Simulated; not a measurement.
# ZnSe2: the cost of one run

Program: an electronic-structure code. Level of theory: DFT PBE, scalar-relativistic, plane waves, PAW. These are calculated values, not measurements.

2 further runs of the same task are left out: 1 that didn't finish, 1 set aside as unsound or not needed.

## 1. The structure to begin with

Symmetry: Pa-3, No. 205, cubic system. Conventional cell: a = 6.364 Å, b = 6.364 Å, c = 6.364 Å, α = 90.00°, β = 90.00°, γ = 90.00°. Zn (site symmetry -3) is surrounded by 6 Se at 2.68 Å. Around Se (site symmetry 3) lie 1 Se at 2.39 Å and 3 Zn at 2.68 Å.

As a file:

```xyz
12
Lattice="6.3636 0.0000 0.0000 0.0000 6.3636 0.0000 0.0000 0.0000 6.3636" Properties=species:S:1:pos:R:3 pbc="T T T"
Zn    3.1818    3.1818    0.0000
Zn    3.1818    0.0000    3.1818
Zn    0.0000    3.1818    3.1818
Zn    0.0000    0.0000    0.0000
Se    0.6913    5.6723    2.4905
Se    5.6723    2.4905    0.6913
Se    2.4905    0.6913    5.6723
Se    3.8731    3.8731    3.8731
Se    5.6723    0.6913    3.8731
Se    0.6913    3.8731    5.6723
Se    3.8731    5.6723    0.6913
Se    2.4905    2.4905    2.4905
```

It goes back to an entry of the Materials Project, which need not be the stable form.

It is the result of an earlier relaxation at this level (volume 21.47 Å³/atom; gap on the mesh: 0.80 eV).

## 2. The scan

The energy is mapped over volume and the cell's shape.

The axes are (1) volume per atom: 5 values from 18.04 to 24.91 Å³; (2) c/a of the conventional cell: 5 values from 0.886 to 1.128.

Nothing else is relaxed (fractional coordinates fixed). Energies count from the relaxed crystal. Points are written as (first, second).

## 3. Point (19.76 Å³, 0.886)

Contents of input.yaml:

```yaml
crystal:
  lattice:
    - [6.4429313716, 0.0, 0.0]
    - [0.0, 6.4429313716, 0.0]
    - [0.0, 0.0, 5.7110143678]
  atoms:
    - { symbol: Zn, position: [0.5, 0.5, 0.0] }
    - { symbol: Zn, position: [0.5, 0.0, 0.5] }
    - { symbol: Zn, position: [0.0, 0.5, 0.5] }
    - { symbol: Zn, position: [0.0, 0.0, 0.0] }
    - { symbol: Se, position: [0.108628966, 0.891371034, 0.391371034] }
    - { symbol: Se, position: [0.891371034, 0.391371034, 0.108628966] }
    - { symbol: Se, position: [0.391371034, 0.108628966, 0.891371034] }
    - { symbol: Se, position: [0.608628966, 0.608628966, 0.608628966] }
    - { symbol: Se, position: [0.891371034, 0.108628966, 0.608628966] }
    - { symbol: Se, position: [0.108628966, 0.608628966, 0.891371034] }
    - { symbol: Se, position: [0.608628966, 0.891371034, 0.108628966] }
    - { symbol: Se, position: [0.391371034, 0.391371034, 0.391371034] }
basis:
  ecutwfc: 520.0
kpoints:
  mp_grid: { grid: [6, 6, 6] }
hamiltonian:
  xc: pbe
  pseudopotentials: { kind: paw, paw: { folder: soft_1 } }
scf:
  occupations: { method: gaussian, width: 0.05 }
output:
  forces: true
  stress: true
  eigenvalues: true
```

Started as:

```console
$ dft run input.yaml --threads 4 --pin off --max-ram 8192MiB --backend cpu --events-out ev --progress --plain --runs-dir out
```

**Question.** How long does this run take on 4 threads of AMD EPYC 7B13 (Zen 3), shared host, and how much memory does it need?

About 37 s, with a peak of 1.9 GiB.
